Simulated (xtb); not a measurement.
**C5H8Zr (ZrCpH3) at GFN2-xTB**

We compute a structure relaxation of C5H8Zr (ZrCpH3). 

Program for the calculation: xtb 6.7.1 later snapshot.

3 further runs of the same task are left out: 1 that didn't finish, 2 set aside as unsound or not needed.

## Step 1: The structure to begin with

C5H8Zr has 14 atoms, charge 0, and is taken as a singlet. SMILES: `[H][Zr+]1234([H])([H])<-[cH]5[cH]->1[cH]->2[cH-]->3[cH]->45`. Geometry: a GFN2-xTB relaxation, a rough one for these elements and not checked as a minimum. This is one conformer, not always the lowest. The run starts from this shape.

Some bond lengths: Zr1–C2 2.568 Å, Zr1–C3 2.580 Å, C2–C3 1.413 Å, Zr1–C4 2.570 Å, C3–C4 1.412 Å, Zr1–C5 2.573 Å, C4–C5 1.416 Å, Zr1–C6 2.577 Å, C2–C6 1.415 Å, C5–C6 1.411 Å, C2–H7 1.085 Å, C3–H8 1.085 Å, C4–H9 1.085 Å, C5–H10 1.085 Å, C6–H11 1.085 Å, Zr1–H12 1.844 Å. Some angles: Zr1–C2–C3 74.5°, Zr1–C2–C6 74.4°, C3–C2–C6 107.9°, C2–Zr1–C3 31.9°, C2–Zr1–C4 52.8°, C2–Zr1–C5 52.8°, C2–Zr1–C6 31.9°, C3–Zr1–C4 31.8°, C3–Zr1–C5 52.7°, C3–Zr1–C6 52.6°.

## Step 2: A geometry optimisation at GFN2-xTB

Contents of mol.xyz:

```xyz
14

Zr    -0.01508000     0.00738000    -1.53364000
C     -1.19115000    -0.09330000     0.74696000
C     -0.44712000     1.10814000     0.75888000
C      0.92424000     0.77459000     0.73239000
C      1.02973000    -0.63704000     0.72784000
C     -0.27535000    -1.17206000     0.74286000
H     -2.26323000    -0.17467000     0.89398000
H     -0.85343000     2.10314000     0.90878000
H      1.74747000     1.47012000     0.86206000
H      1.94755000    -1.20321000     0.85044000
H     -0.53028000    -2.21800000     0.87936000
H      1.70147000    -0.00745000    -2.20707000
H     -0.86856000     1.51595000    -2.17485000
H     -0.90627000    -1.47361000    -2.18802000
```

The run is started by

```bash
xtb mol.xyz --opt vtight > run.log
```

The log of the run:

```text
* xtb version 6.7.1
[...]
          :  # basis functions                  38          :
[...]
          :  # electrons                        32          :
[...]
          :  Hamiltonian                  GFN2-xTB          :
[...]
          :  net charge                          0          :
          :  unpaired electrons                  0          :
[...]
   *** convergence criteria satisfied after 14 iterations ***
[...]
   *** GEOMETRY OPTIMIZATION CONVERGED AFTER 7 ITERATIONS ***
[...]
   *** convergence criteria satisfied after 3 iterations ***
[...]
         ::                     SUMMARY                     ::
         :::::::::::::::::::::::::::::::::::::::::::::::::::::
         :: total energy             -16.417133183766 Eh    ::
         :: gradient norm              0.000021347194 Eh/a0 ::
         :: HOMO-LUMO gap              2.436157066187 eV    ::
         ::.................................................::
         :: SCC energy               -16.661737506043 Eh    ::
         :: -> isotropic ES            0.023201968819 Eh    ::
         :: -> anisotropic ES         -0.001438442731 Eh    ::
         :: -> anisotropic XC          0.007428309308 Eh    ::
         :: -> dispersion             -0.013529758717 Eh    ::
         :: repulsion energy           0.244604322277 Eh    ::
         :: add. restraining           0.000000000000 Eh    ::
         :: total charge              -0.000000000000 e     ::
         :::::::::::::::::::::::::::::::::::::::::::::::::::::
[...]
        16        2.0000           -0.3782196             -10.2919 (HOMO)
        17                         -0.2886925              -7.8557 (LUMO)
[...]
     #   Z          covCN         q      C6AA      α(0)
     1  40          5.972     1.134   134.099    17.400
     2   6          3.707    -0.087    22.320     6.753
     3   6          3.698    -0.079    22.185     6.737
     4   6          3.704    -0.085    22.289     6.750
     5   6          3.702    -0.083    22.255     6.746
     6   6          3.699    -0.080    22.206     6.740
     7   1          0.925     0.073     2.055     2.242
     8   1          0.925     0.074     2.042     2.235
     9   1          0.925     0.073     2.053     2.241
    10   1          0.925     0.073     2.050     2.239
    11   1          0.925     0.074     2.045     2.236
    12   1          0.839    -0.361    37.033     9.541
    13   1          0.839    -0.362    37.278     9.572
    14   1          0.839    -0.362    37.174     9.559
[...]
molecular dipole:
                 x           y           z       tot (Debye)
 q only:        0.016      -0.008       1.230
   full:        0.013      -0.006       0.871       2.214
molecular quadrupole (traceless):
[...]
          | TOTAL ENERGY              -16.417133183766 Eh   |
          | GRADIENT NORM               0.000021347194 Eh/α |
          | HOMO-LUMO GAP               2.436157066187 eV   |
           -------------------------------------------------
[...]
```

Standard error:

```text
normal termination of xtb
```

It also wrote xtbopt.xyz:

```text
14
 energy: -16.417133183766 gnorm: 0.000021347194 xtb: 6.7.1
Zr          -0.01694950386408        0.00811221333135       -1.53389955925970
C           -1.19079873846568       -0.09335767398474        0.74710259831495
C           -0.44676746327645        1.10823473027138        0.75941924086948
C            0.92433158688536        0.77458601008462        0.73203366934519
C            1.02984930517956       -0.63729304827429        0.72730100290176
C           -0.27529216102782       -1.17188201195434        0.74361685274907
H           -2.26334335735546       -0.17518683098507        0.89336955503545
H           -0.85400308101314        2.10310928984748        0.90796531357118
H            1.74848952998203        1.46887091293884        0.86221552095514
H            1.94834079881767       -1.20220597142273        0.85079220837821
H           -0.53049623328603       -2.21796968693740        0.87902781547845
H            1.70336124448189       -0.00823560025576       -2.20573520387864
H           -0.87002531632471        1.51542210447941       -2.17525682268232
H           -0.90670661073314       -1.47222443713874       -2.18798219177821
```

Wall time 0.075 s (1 thread of Arm Neoverse V1, shared host).

Steps, from the record of the run:

| step | energy from the first frame kept (eV) |
| --- | --- |
| 0 | 0.0000 |
| 1 | 0.0000 |
| 2 | -0.0001 |
| 3 | -0.0001 |
| 4 | -0.0001 |
| 5 | -0.0001 |
| 6 | -0.0001 |

After the run. Some bond lengths: Zr1–C2 2.567 Å, Zr1–C3 2.580 Å, C2–C3 1.413 Å, Zr1–C4 2.571 Å, C3–C4 1.411 Å, Zr1–C5 2.574 Å, C4–C5 1.416 Å, Zr1–C6 2.578 Å, C2–C6 1.415 Å, C5–C6 1.410 Å, C2–H7 1.086 Å, C3–H8 1.085 Å, C4–H9 1.085 Å, C5–H10 1.085 Å, C6–H11 1.085 Å, Zr1–H12 1.847 Å. Some angles: Zr1–C2–C3 74.5°, Zr1–C2–C6 74.5°, C3–C2–C6 107.9°, C2–Zr1–C3 31.9°, C2–Zr1–C4 52.8°, C2–Zr1–C5 52.8°, C2–Zr1–C6 31.9°, C3–Zr1–C4 31.8°, C3–Zr1–C5 52.7°, C3–Zr1–C6 52.6°.

## Step 3: Outcome

Level: GFN2-xTB.

| quantity | value |
| --- | --- |
| total energy at the end | -16.41713 Eh |
| dipole moment | 2.21 D |
| HOMO energy | -10.29 eV |
| LUMO energy | -7.86 eV |
| HOMO–LUMO gap | 2.44 eV |
| dispersion energy | -35.52 kJ/mol |
| mean polarisability (D4 model) | 91.0 bohr³ |

What this shows: At the final geometry: Some bond lengths: Zr1–C2 2.567 Å, Zr1–C3 2.580 Å, C2–C3 1.413 Å, Zr1–C4 2.571 Å, C3–C4 1.411 Å, Zr1–C5 2.574 Å, C4–C5 1.416 Å, Zr1–C6 2.578 Å, C2–C6 1.415 Å, C5–C6 1.410 Å, C2–H7 1.086 Å, C3–H8 1.085 Å, C4–H9 1.085 Å, C5–H10 1.085 Å, C6–H11 1.085 Å, Zr1–H12 1.847 Å. Some angles: Zr1–C2–C3 74.5°, Zr1–C2–C6 74.5°, C3–C2–C6 107.9°, C2–Zr1–C3 31.9°, C2–Zr1–C4 52.8°, C2–Zr1–C5 52.8°, C2–Zr1–C6 31.9°, C3–Zr1–C4 31.8°, C3–Zr1–C5 52.7°, C3–Zr1–C6 52.6°. The optimisation took 7 steps and changed the energy by -0.000 eV. Mulliken charges run from -0.36 on H13 to +1.13 on Zr1.
